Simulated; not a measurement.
# Sc2InN3: one candidate of a structure search, part 2 of 4

Where does this trial cell of Sc2InN3 go when cell and atoms are let free?

DFT PBE, scalar-relativistic, plane waves, PAW. The steps go on from the part before.

### 4 Coarse relaxation

The input, input.yaml:

```yaml
crystal:
  lattice:
    - [5.7464169, 0.0, 0.0]
    - [-2.87320845, 4.97654302, 0.0]
    - [0.0, 0.0, 3.18646741]
  atoms:
    - { symbol: Sc, position: [0.33333333, 0.66666667, 0.0] }
    - { symbol: Sc, position: [0.66666667, 0.33333333, 0.0] }
    - { symbol: In, position: [0.0, 0.0, 0.0] }
    - { symbol: "N", position: [0.5, 0.0, 0.5] }
    - { symbol: "N", position: [0.5, 0.5, 0.5] }
    - { symbol: "N", position: [0.0, 0.5, 0.5] }
basis:
  ecutwfc: 420
kpoints:
  mp_grid: { grid: [6, 6, 6] }
hamiltonian:
  xc: pbe
scf:
  occupations: { method: gaussian, width: 0.1 }
  lower_state_search: "off"
output:
  forces: true
  stress: true
  eigenvalues: true
relax:
  adjacent_minimum: "off"
  f_tol: 0.04
  max_steps: 70
  cell: { stress_tol: 0.4 }
```

Run with:

```sh
$ dft run input.yaml --threads 1 --pin off --max-ram 2560MiB --backend cpu --events-out ev --progress --plain --runs-dir out
```

The log of the run:

```text
Warning: RAYON_NUM_THREADS=1 ignored (pool sized by the plan → 1); use --threads N
Engine: dft, aarch64-unknown-linux-gnu
Pseudopotentials: kind: paw
Pseudopotential: Sc, paw, valence charge 11, recommended cutoff 420 eV (normal), Sc.paw
Pseudopotential: In, paw, valence charge 13, recommended cutoff 420 eV (normal), In.paw
Pseudopotential: N, paw, valence charge 5, recommended cutoff 420 eV (normal), N.paw
Functional definition: PBE
  parameter kappa = 0.804
  parameter beta = 0.06672455060314922
  exchange = pbe_x(kappa = kappa, mu = beta*pi^2/3)
  correlation = pbe_c(beta = beta)
Crystal: 6 atoms, lattice volume = 91.124 Å³
Basis set: ecut = 420 eV, 1763 PW (Γ), exchange–correlation on 80×80×48 points (8 copies of the dense FFT grid, shifted against one another)
Bands: 31, of which v1, the nominal top of the filled ones, is band 25 counted from 1 (24 counted from 0)
Symmetry: 24 space group operations
Space group: P6/mmm (ITA 191), of the structure as read, at distance tolerance 4.5e-5 Å
k-points: 28 of 216
Non-local potential: Sc, projectors of the file, l = 0: 3, l = 1: 2, l = 2: 3, l = 3: 1
Non-local potential: In, projectors of the file, l = 0: 2, l = 1: 2, l = 2: 2, l = 3: 2
Non-local potential: N, projectors of the file, l = 0: 2, l = 1: 2, l = 2: 1
PAW form: soft (Blöchl's): semilocal exchange-correlation on the pseudo side does not see the compensation charge
PAW one-centre angular grid: Sc, 590 points (default); XC on 64 Gauss nodes
PAW one-centre angular grid: In, 590 points (default); XC on 64 Gauss nodes
PAW one-centre angular grid: N, 110 points (default); XC on 64 Gauss nodes
Initial density: superposition of atomic densities (neutral atoms: chi_scale 0, normalization atom), corrected by the library's trained network
Initial wavefunctions: pseudopotential atomic-orbital guess
Functional: x = pbe(κ = 0.804, μ = 0.2195149727645171), c = pbe(β = 0.06672455060314922)
SCF iter   1: F=—  HF=-11023.963550 eV  |F-HF|=—  |Δ(HF+E_count)|=         —  Δρ=7.64e-3  dr2=6.13e-2  ethr=1.77e-3  ⟨swp⟩=4.8  Hψ=3574  notcnv=0
preconditioner: auto → Kerker (q_TF=auto, 2.469 Å⁻¹)  [metal: Δε(μ)=0.009 eV  Ē_g=10.266 eV  σ=0.100 eV  W_gap=0.05  n_scr=26 (ndim 8)  ℏωp=22.7 eV  f_vac=0.000  D(μ)=3.77/eV (n_scr^D=32)]
SCF iter   2: F=—  HF=-11023.955155 eV  |F-HF|=—  |Δ(HF+E_count)|=   8.39e-3  Δρ=3.47e-3  dr2=1.40e-2  ethr=1.23e-4  ⟨swp⟩=1.0  Hψ=1092  notcnv=0
SCF iter   3: F=—  HF=-11023.952947 eV  |F-HF|=—  |Δ(HF+E_count)|=   2.21e-3  Δρ=7.91e-4  dr2=1.56e-3  ethr=2.80e-5  ⟨swp⟩=2.0  Hψ=940  notcnv=0
SCF iter   4: F=—  HF=-11023.952592 eV  |F-HF|=—  |Δ(HF+E_count)|=   3.55e-4  Δρ=2.50e-4  dr2=1.30e-4  ethr=3.12e-6  ⟨swp⟩=2.0  Hψ=1019  notcnv=0
SCF iter   5: F=—  HF=-11023.952554 eV  |F-HF|=—  |Δ(HF+E_count)|=   3.71e-5  Δρ=4.86e-5  dr2=2.36e-6  ethr=2.60e-7  ⟨swp⟩=2.0  Hψ=1238  notcnv=0
SCF iter   6: F=—  HF=-11023.952557 eV  |F-HF|=—  |Δ(HF+E_count)|=   2.35e-6  Δρ=1.45e-5  dr2=2.72e-7  ethr=4.72e-9  ⟨swp⟩=3.0  Hψ=1624  notcnv=0
SCF iter   7: F=-11023.952557 eV  HF=-11023.952557 eV  |F-HF|=1.48e-9  |Δ(HF+E_count)|=   3.17e-8  Δρ=3.78e-6  dr2=1.78e-8  ethr=2.00e-10  ⟨swp⟩=8.4  Hψ=3275  notcnv=0
SCF 1 converged in 7 iterations: F = -11023.952557 eV  dr2 = 1.78e-8
relax step   1: F+E_penalty+E_count = -11023.95255686 eV  Δ(F+E_penalty+E_count) = +0.000e0 eV  max|allowed force component| = 1.156e-18 eV/Å  Δτ_max = 0.0000 Å  P = -10.654 GPa  Ω = 91.124 Å³  (7 SCF iters, dr2 threshold 1.00e-7 eV, accepted)
Crystal: 6 atoms, lattice volume = 85.286 Å³
Basis set: ecut = 420 eV, 1679 PW (Γ), exchange–correlation on 80×80×48 points (8 copies of the dense FFT grid, shifted against one another)
Initial density: handed on by an earlier stage of this run
Initial wavefunctions: those handed on with the density
iter 1 solved again at ethr=4.77e-4 eV; its pass at ethr=3.10e-3 eV (dr2=2.38e-1 eV) is discarded
SCF iter   1: F=—  HF=-11024.393668 eV  |F-HF|=—  |Δ(HF+E_count)|=         —  Δρ=1.21e-2  dr2=2.39e-1  ethr=4.77e-4  ⟨swp⟩=1.0  Hψ=5031  notcnv=0
preconditioner: auto → Kerker (q_TF=auto, 2.496 Å⁻¹)  [metal: Δε(μ)=0.032 eV  Ē_g=15.489 eV  σ=0.100 eV  W_gap=0.18  n_scr=26 (ndim 8)  ℏωp=27.3 eV  f_vac=0.000  D(μ)=6.47/eV (n_scr^D=68)]
SCF iter   2: F=—  HF=-11024.359238 eV  |F-HF|=—  |Δ(HF+E_count)|=   3.44e-2  Δρ=5.37e-3  dr2=7.58e-2  ethr=4.77e-4  ⟨swp⟩=2.0  Hψ=965  notcnv=0
SCF iter   3: F=—  HF=-11024.342585 eV  |F-HF|=—  |Δ(HF+E_count)|=   1.67e-2  Δρ=1.56e-3  dr2=8.59e-3  ethr=1.52e-4  ⟨swp⟩=2.0  Hψ=1129  notcnv=0
SCF iter   4: F=—  HF=-11024.340391 eV  |F-HF|=—  |Δ(HF+E_count)|=   2.19e-3  Δρ=3.78e-4  dr2=1.51e-4  ethr=1.72e-5  ⟨swp⟩=1.6  Hψ=1108  notcnv=0  defer=3
SCF iter   5: F=—  HF=-11024.340362 eV  |F-HF|=—  |Δ(HF+E_count)|=   2.90e-5  Δρ=1.05e-4  dr2=6.20e-6  ethr=3.02e-7  ⟨swp⟩=2.0  Hψ=1094  notcnv=0  defer=3
SCF iter   6: F=-11024.340365 eV  HF=-11024.340365 eV  |F-HF|=6.04e-8  |Δ(HF+E_count)|=   3.50e-6  Δρ=2.06e-5  dr2=3.58e-7  ethr=1.20e-9  ⟨swp⟩=8.2  Hψ=3955  notcnv=0
the search or the solves at the SCF's close seem to have found levels that the self-consistency loop had missed (the run counts 1). By its estimate they hold under 1e-12 electrons; where the run keeps them, the occupations were computed again with them
SCF 2 converged in 6 iterations: F = -11024.340365 eV  dr2 = 3.58e-7
relax step   2: F+E_penalty+E_count = -11024.34036535 eV  Δ(F+E_penalty+E_count) = -3.878e-1 eV  max|allowed force component| = 2.120e-18 eV/Å  Δτ_max = 0.0000 Å  P = -3.156 GPa  Ω = 85.286 Å³  energy of the carried Pulay correction = +1.213e-2 eV  (6 SCF iters, dr2 threshold 6.00e-7 eV, accepted)
Crystal: 6 atoms, lattice volume = 82.462 Å³
Basis set: ecut = 420 eV, 1583 PW (Γ), exchange–correlation on 80×80×48 points (8 copies of the dense FFT grid, shifted against one another)
iter 1 solved again at ethr=1.01e-4 eV; its pass at ethr=3.10e-3 eV (dr2=5.06e-2 eV) is discarded
SCF iter   1: F=—  HF=-11024.379700 eV  |F-HF|=—  |Δ(HF+E_count)|=         —  Δρ=5.04e-3  dr2=5.06e-2  ethr=1.01e-4  ⟨swp⟩=1.1  Hψ=5074  notcnv=0
preconditioner: auto → Kerker (q_TF=auto, 2.510 Å⁻¹)  [metal: Δε(μ)=0.029 eV  Ē_g=15.589 eV  σ=0.100 eV  W_gap=0.16  n_scr=26 (ndim 8)  ℏωp=27.7 eV  f_vac=0.000  D(μ)=5.69/eV (n_scr^D=68)]
SCF iter   2: F=—  HF=-11024.372368 eV  |F-HF|=—  |Δ(HF+E_count)|=   7.33e-3  Δρ=2.44e-3  dr2=1.80e-2  ethr=1.01e-4  ⟨swp⟩=1.0  Hψ=868  notcnv=0
SCF iter   3: F=—  HF=-11024.368201 eV  |F-HF|=—  |Δ(HF+E_count)|=   4.17e-3  Δρ=6.45e-4  dr2=1.46e-3  ethr=3.61e-5  ⟨swp⟩=2.0  Hψ=955  notcnv=0
SCF iter   4: F=—  HF=-11024.367825 eV  |F-HF|=—  |Δ(HF+E_count)|=   3.76e-4  Δρ=1.69e-4  dr2=3.13e-5  ethr=2.92e-6  ⟨swp⟩=2.0  Hψ=1053  notcnv=0
SCF iter   5: F=—  HF=-11024.367795 eV  |F-HF|=—  |Δ(HF+E_count)|=   2.98e-5  Δρ=4.67e-5  dr2=1.42e-6  ethr=6.25e-8  ⟨swp⟩=2.0  Hψ=1097  notcnv=0
SCF iter   6: F=-11024.367796 eV  HF=-11024.367796 eV  |F-HF|=8.65e-9  |Δ(HF+E_count)|=   5.90e-7  Δρ=9.35e-6  dr2=6.33e-8  ethr=1.20e-9  ⟨swp⟩=6.3  Hψ=3733  notcnv=0
SCF 3 converged in 6 iterations: F = -11024.367796 eV  dr2 = 6.33e-8
relax step   3: F+E_penalty+E_count = -11024.36779606 eV  Δ(F+E_penalty+E_count) = -2.743e-2 eV  max|allowed force component| = 2.120e-18 eV/Å  Δτ_max = 0.0000 Å  P = +0.908 GPa  Ω = 82.462 Å³  energy of the carried Pulay correction = +1.810e-2 eV  (6 SCF iters, dr2 threshold 6.00e-7 eV, accepted)
Crystal: 6 atoms, lattice volume = 83.182 Å³
Basis set: ecut = 420 eV, 1631 PW (Γ), exchange–correlation on 80×80×48 points (8 copies of the dense FFT grid, shifted against one another)
iter 1 solved again at ethr=5.86e-6 eV; its pass at ethr=3.10e-3 eV (dr2=2.93e-3 eV) is discarded
SCF iter   1: F=—  HF=-11024.369414 eV  |F-HF|=—  |Δ(HF+E_count)|=         —  Δρ=1.23e-3  dr2=2.88e-3  ethr=5.86e-6  ⟨swp⟩=2.0  Hψ=4572  notcnv=0
preconditioner: auto → Kerker (q_TF=auto, 2.506 Å⁻¹)  [metal: Δε(μ)=0.046 eV  Ē_g=15.590 eV  σ=0.100 eV  W_gap=0.24  n_scr=26 (ndim 8)  ℏωp=27.6 eV  f_vac=0.000  D(μ)=5.95/eV (n_scr^D=68)]
SCF iter   2: F=—  HF=-11024.369006 eV  |F-HF|=—  |Δ(HF+E_count)|=   4.08e-4  Δρ=6.49e-4  dr2=1.11e-3  ethr=5.76e-6  ⟨swp⟩=1.0  Hψ=868  notcnv=0
SCF iter   3: F=—  HF=-11024.368734 eV  |F-HF|=—  |Δ(HF+E_count)|=   2.72e-4  Δρ=1.41e-4  dr2=7.06e-5  ethr=2.23e-6  ⟨swp⟩=2.0  Hψ=965  notcnv=0
SCF iter   4: F=—  HF=-11024.368681 eV  |F-HF|=—  |Δ(HF+E_count)|=   5.23e-5  Δρ=4.35e-5  dr2=2.12e-6  ethr=1.41e-7  ⟨swp⟩=2.0  Hψ=1068  notcnv=0
iter 5 did not close the SCF: its close was put off for the readings that it lacked (scf_convergence_deferred on its scf_iter line)
SCF iter   5: F=-11024.368681 eV  HF=-11024.368681 eV  |F-HF|=2.10e-8  |Δ(HF+E_count)|=   2.63e-8  Δρ=1.21e-5  dr2=1.13e-7  ethr=4.23e-9  ⟨swp⟩=2.0  Hψ=1102  notcnv=0
SCF iter   6: F=-11024.368681 eV  HF=-11024.368681 eV  |F-HF|=1.13e-9  |Δ(HF+E_count)|=   4.09e-8  Δρ=2.80e-6  dr2=6.37e-9  ethr=2.27e-10  ⟨swp⟩=1.4  Hψ=2804  notcnv=0
SCF 4 converged in 6 iterations: F = -11024.368681 eV  dr2 = 6.37e-9
relax step   4: F+E_penalty+E_count = -11024.36868148 eV  Δ(F+E_penalty+E_count) = -8.854e-4 eV  max|allowed force component| = 1.277e-18 eV/Å  Δτ_max = 0.0000 Å  P = -0.037 GPa  Ω = 83.182 Å³  energy of the carried Pulay correction = +1.661e-2 eV  (6 SCF iters, dr2 threshold 6.00e-7 eV, accepted)
Initial wavefunctions: pseudopotential atomic-orbital guess (no wavefunctions were taken with the density)
iter 1 solved again at ethr=3.85e-8 eV; its pass at ethr=3.10e-3 eV (dr2=1.92e-5 eV) is discarded
SCF iter   1: F=—  HF=-11024.358470 eV  |F-HF|=—  |Δ(HF+E_count)|=         —  Δρ=3.49e-4  dr2=1.51e-5  ethr=3.85e-8  ⟨swp⟩=2.8  Hψ=5448  notcnv=0
preconditioner: auto → Kerker (q_TF=auto, 2.506 Å⁻¹)  [metal: Δε(μ)=0.023 eV  Ē_g=15.586 eV  σ=0.100 eV  W_gap=0.13  n_scr=26 (ndim 8)  ℏωp=27.6 eV  f_vac=0.000  D(μ)=5.98/eV (n_scr^D=68)]
SCF iter   2: F=—  HF=-11024.358463 eV  |F-HF|=—  |Δ(HF+E_count)|=   7.78e-6  Δρ=1.77e-4  dr2=3.02e-6  ethr=3.02e-8  ⟨swp⟩=2.0  Hψ=1200  notcnv=0
SCF iter   3: F=—  HF=-11024.358472 eV  |F-HF|=—  |Δ(HF+E_count)|=   9.66e-6  Δρ=3.09e-5  dr2=1.71e-7  ethr=6.04e-9  ⟨swp⟩=2.0  Hψ=1204  notcnv=0
iter 4 did not close the SCF: its close was put off for the readings that it lacked (scf_convergence_deferred on its scf_iter line)
SCF iter   4: F=-11024.358473 eV  HF=-11024.358473 eV  |F-HF|=1.54e-9  |Δ(HF+E_count)|=   3.41e-7  Δρ=1.46e-6  dr2=2.52e-9  ethr=3.43e-10  ⟨swp⟩=2.0  Hψ=1204  notcnv=0
iter 5 did not close the SCF: its close was put off for the readings that it lacked (scf_convergence_deferred on its scf_iter line)
SCF iter   5: F=-11024.358473 eV  HF=-11024.358473 eV  |F-HF|=1.82e-10  |Δ(HF+E_count)|=  3.69e-10  Δρ=4.54e-7  dr2=2.54e-10  ethr=5.04e-12  ⟨swp⟩=2.0  Hψ=1324  notcnv=0
SCF iter   6: F=-11024.358473 eV  HF=-11024.358473 eV  |F-HF|=2.00e-11  |Δ(HF+E_count)|=  6.73e-11  Δρ=1.27e-7  dr2=2.76e-11  ethr=1.00e-12  ⟨swp⟩=2.1  Hψ=2324  notcnv=0
SCF 5 converged in 6 iterations: F = -11024.358473 eV  dr2 = 2.76e-11
relax step   5: F+E_penalty+E_count = -11024.35847257 eV  Δ(F+E_penalty+E_count) = +1.021e-2 eV  max|allowed force component| = 2.313e-18 eV/Å  Δτ_max = 0.0000 Å  P = -0.234 GPa  Ω = 83.182 Å³  stress off target by 2.67e-1 GPa  SCF on the basis re-selected at this cell (its energy is not comparable with the rows above)  (6 SCF iters)
basis re-selected at this cell: Δ(F+E_penalty+E_count) = +1.021e-2 eV, ΔP = -0.197 GPa vs the last step (what re-selecting the basis moved, of the pressure what is left beyond the Pulay correction that the steps carried, after the strain that the cell walked since its last selection, with what the two solves' SCF thresholds leave and, on support functions, any second-order correction that the steps lacked; it is no measure of the basis error at this ecutwfc). This SCF's stress stands 2.67e-1 GPa from its target on what of the cell is left free (relax.cell.stress_tol is 4.00e-1 GPa) and its largest allowed force component is 2.31e-18 eV/Å (relax.f_tol is 4.00e-2 eV/Å): within both
SCF converged after 6 iterations
Free energy (F): -11024.358473 eV
Harris-Foulkes:  -11024.358473 eV  (|F-HF|=2.00e-11)
Internal energy: -11024.328582 eV  (E = F + TS)
E sigma→0 (E₀):  -11024.343527 eV
Entropy (-TS):   -0.029890 eV (-4.982 meV/atom)
Fermi energy:    10.022868 eV
--- Per-component energies (eV) ---
  E_band       = -257.374837
  E_kinetic    = 1150.335725
  E_local      = -3006.459708  (includes V_loc(G=0)·N_el)
  E_nonlocal   = 664.675271
  E_hartree    = 1052.674125
  E_xc         = -606.537779
  E_vxc        = -589.419629  (∫ρ·V_xc dr)
  E_paw        = -6440.333206  (= ΣΔE_a)
  E_vpaw       = -581.855135  (= ΣTr[D̂ρ^β])
  E_aug_tail   = 0.000308  (compensation charges beyond the density's cutoff)
  E_ewald      = -3838.683319
  E_smearing   = -0.029890  (= −TS)
  E_closure    = 0.000000  (closes the sum)
  Σ components = -11024.358473   (vs F -11024.358473, Δ=0.00e0)
--- Forces (eV/Å), atoms counted from 1 ---
  atom   1  Sc     0.00000000    -0.00000000     0.00000000
  atom   2  Sc    -0.00000000     0.00000000     0.00000000
  atom   3  In     0.00000000     0.00000000     0.00000000
  atom   4  N      0.00000000     0.00000000     0.00000000
  atom   5  N      0.00000000     0.00000000     0.00000000
  atom   6  N      0.00000000     0.00000000     0.00000000
  max |Σ_I F_I| component: 5.78e-19 eV/Å
--- Stress (GPa, compression-positive) ---
       -0.217374       0.000000       0.000000
        0.000000      -0.217374       0.000000
        0.000000       0.000000      -0.266733
  P = ⅓ Tr σ = -0.2338 GPa (-2.338 kbar)
--- Band table (eV; the first three rows and the last of 28) ---
  k-point 0: bands = ["-37.4861", "-37.4484", "-16.3692", "-16.3692", "-16.1354", "-16.1354", "-15.8288", "-15.7699", "-4.6002", "-4.2172", "-4.2172", "-4.0255", "-4.0255", "-3.5950", "-1.7562", "-1.7562", "4.8986", "5.6970", "6.2802", "6.2802", "8.9520", "8.9520", "10.1818", "10.2097", "10.2097", "10.4197", "12.2326", "14.1282", "14.1282", "14.8519", "14.8519"]
  k-point 1: bands = ["-37.4700", "-37.4330", "-16.3368", "-16.3368", "-16.1151", "-16.1151", "-15.9974", "-15.9137", "-4.4318", "-4.2034", "-4.2034", "-4.0993", "-4.0993", "-3.2493", "-1.8062", "-1.8062", "5.1903", "6.2094", "6.5349", "6.5349", "8.5271", "8.5271", "9.1516", "9.7489", "9.7489", "10.5413", "13.1841", "14.2880", "14.2880", "14.5850", "14.5850"]
  k-point 2: bands = ["-37.4377", "-37.4022", "-16.3193", "-16.2712", "-16.2712", "-16.1922", "-16.0740", "-16.0740", "-4.2421", "-4.2421", "-4.1744", "-4.1744", "-4.0901", "-2.4895", "-1.9152", "-1.9152", "5.5574", "6.9292", "6.9292", "7.3119", "7.8759", "7.8759", "8.3780", "9.5067", "9.5067", "10.8006", "12.8425", "12.8425", "13.4181", "15.0688", "15.3588"]
  k-point 27: bands = ["-37.4041", "-37.4041", "-16.4008", "-16.4008", "-16.2559", "-16.1461", "-16.1461", "-16.0353", "-4.3336", "-4.3336", "-4.1630", "-4.1630", "-3.9102", "-2.0236", "-1.9589", "-1.9589", "6.7430", "6.7430", "7.2718", "7.3090", "7.7387", "7.7387", "8.1708", "8.2281", "9.9586", "9.9586", "11.9432", "12.8694", "12.8694", "15.1052", "15.8570"]
--- Relaxed structure (4 steps of the walk, 4 accepted, 1 SCFs on fresh bases) ---
  F+E_penalty+E_count = -11024.35847257 eV   max|allowed force component| = 2.313e-18 eV/Å   (the final SCF, on the basis selected at the relaxed cell)
  cell:  # Å, volume = 83.1816 Å³
    - [5.665294529719726, 6.5583545398314726e-34, 0.0]
    - [-2.832647264859863, 4.906288982658297, 0.0]
    - [0.0, 0.0, 2.992621784348556]
  atoms:
    - { symbol: Sc, position: [0.3333333333333333, 0.6666666666666666, 0.0] }
    - { symbol: Sc, position: [0.6666666666666666, 0.3333333333333333, 0.0] }
    - { symbol: In, position: [9.51316027874596e-35, 3.567670692357879e-35, 0.0] }
    - { symbol: N, position: [0.5, -6.550807768453736e-35, 0.5] }
    - { symbol: N, position: [0.5, 0.5, 0.5] }
    - { symbol: N, position: [0.0, 0.5, 0.5] }
```

Wall time 24 s (1 thread of Arm Neoverse V2, shared host); peak memory 0.4 GiB.

The steps of the relaxation:

| step | energy from step 1 (eV/cell) | largest force component (eV/Å) | pressure (GPa) | volume (Å³) |
| --- | --- | --- | --- | --- |
| 1 | 0.0000 | 0.0000 | -10.65 | 91.12 |
| 2 | -0.3878 | 0.0000 | -3.16 | 85.29 |
| 3 | -0.4152 | 0.0000 | 0.91 | 82.46 |
| 4 | -0.4161 | 0.0000 | -0.04 | 83.18 |
| 5 | -0.4059 | 0.0000 | -0.23 | 83.18 |

Step 1 is the start. Step 5 repeats the geometry before it on a plane-wave basis chosen anew for that cell, so its energy need not be comparable with the rows above.

|  | before | after | change |
| --- | --- | --- | --- |
| a (Å) | 5.746 | 5.665 | -1.4 % |
| b (Å) | 5.746 | 5.665 | -1.4 % |
| c (Å) | 3.186 | 2.993 | -6.1 % |
| volume (Å³/atom) | 15.19 | 13.86 | -8.7 % |
| shortest distance (Å) | 2.300 | 2.217 | -3.6 % |
| space group (0.01 Å) | P6/mmm | P6/mmm | same |

Forces and stress were held to the start's 24 operations: a distortion of lower symmetry was not tested.

### 5 Spin check on a coarse mesh

The input, input.yaml:

```yaml
crystal:
  lattice:
    - [5.6652945297, 0.0, 0.0]
    - [-2.8326472649, 4.9062889827, 0.0]
    - [0.0, 0.0, 2.9926217843]
  atoms:
    - { symbol: Sc, position: [0.3333333333, 0.6666666667, 0.0] }
    - { symbol: Sc, position: [0.6666666667, 0.3333333333, 0.0] }
    - { symbol: In, position: [0.0, 0.0, 0.0] }
    - { symbol: "N", position: [0.5, 0.0, 0.5], spin: 1.0 }
    - { symbol: "N", position: [0.5, 0.5, 0.5], spin: 1.0 }
    - { symbol: "N", position: [0.0, 0.5, 0.5], spin: 1.0 }
basis:
  ecutwfc: 420
kpoints:
  mp_grid: { grid: [6, 6, 6] }
hamiltonian:
  xc: pbe
scf:
  occupations: { method: gaussian, width: 0.1 }
  lower_state_search: "off"
output:
  forces: true
  stress: true
  eigenvalues: true
  populations: true
magnetization:
  spin_polarized: true
```

Run with:

```sh
$ dft run input.yaml --threads 1 --pin off --max-ram 2560MiB --backend cpu --events-out ev --progress --plain --runs-dir out
```

The log of the run (excerpt; [...] marks lines left out):

```text
[...]
SCF converged after 15 iterations
Magnetization: 1.5994 μB (25.7997 up, 24.2003 down)
Absolute magnetization: 1.7228 μB (∫|ρ↑−ρ↓|, with the PAW one-centre terms)
Spin contamination: 0.0272 ħ² per cell (⟨S²⟩ above its minimum at these occupations)
[...]
       -0.000000       1.073943       0.000000
        0.000000       0.000000      -0.814288
  P = ⅓ Tr σ = 0.4445 GPa (4.445 kbar)
--- Band table (eV; the first three rows and the last of 56) ---
[...]
--- Löwdin populations: 6 sites ---
  site symbol       q [e]    m [muB]
     0     Sc     10.1243    -0.0493
     1     Sc     10.1243    -0.0493
     2     In     12.7313     0.0064
     3      N      5.6327     0.5625
     4      N      5.6327     0.5625
     5      N      5.6327     0.5625
  spilling = 0.002440 (of n_electrons = 50.000000)
```

It took 16 s on 1 thread of Arm Neoverse V2, shared host; peak memory 0.43 GiB.

Site by site:

| atom | moment in the atom's sphere (μB) | Löwdin electrons |
| --- | --- | --- |
| Sc1 | -0.01 | 10.12 |
| Sc2 | -0.01 | 10.12 |
| In3 | 0.05 | 12.73 |
| N4 | 0.46 | 5.63 |
| N5 | 0.46 | 5.63 |
| N6 | 0.46 | 5.63 |

The same cell is solved with trial moments on N. The largest site moment that stays is 0.46 μB and the cell's total 1.60 μB. The workflow keeps spin only above 0.25 μB on a site, so spin is kept from here on.

[end of part 2 of 4]
